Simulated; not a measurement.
# Ag3Sb: one candidate structure, part 2 of 2

Aim: relax Ag3Sb from this start, Cu3Au (L1_2) type (Pm-3m, No. 221), and see where it ends.

DFT PBE, scalar-relativistic, plane waves, PAW. Earlier steps stand in the parts before.

## (5) Results

What follows sums up all 2 parts. Changes of volume or cell count from the first structure of part 1.

Formation energies count from the elements, computed with the same settings in runs not shown here.

```
                          quantity                                                                      value
                              cell  a = 4.292 Å, b = 4.292 Å, c = 4.292 Å, α = 90.00°, β = 90.00°, γ = 90.00°
                       space group                                                            Pm-3m (No. 221)
                            volume                                                              19.77 Å³/atom
                   gap on the mesh                                                               none (metal)
formation energy from the elements                                                             +0.026 eV/atom
```

What this shows: The space group stayed Pm-3m, and from the first guess the volume went from 20.35 to 19.77 Å³/atom. The formation energy of +0.03 eV/atom is positive, so the elements lie lower than this structure; another structure of the compound can lie lower. Spin-orbit coupling is left out for Sb.

Time and hardware: 3 timed runs behind this (inputs of 4 atoms) took 2.1 to 46 s of wall time each, on one thread of Arm Neoverse V2. Of these: PBE single point, 2.1 s; PBE cell relaxation, 45 s. Launch command: `dft run input.yaml --threads 1 --pin off --max-ram 2560MiB --backend cpu --events-out ev --progress --plain --runs-dir out`. This isn't a like-for-like benchmark. The hosts were shared, and the program was a development build.
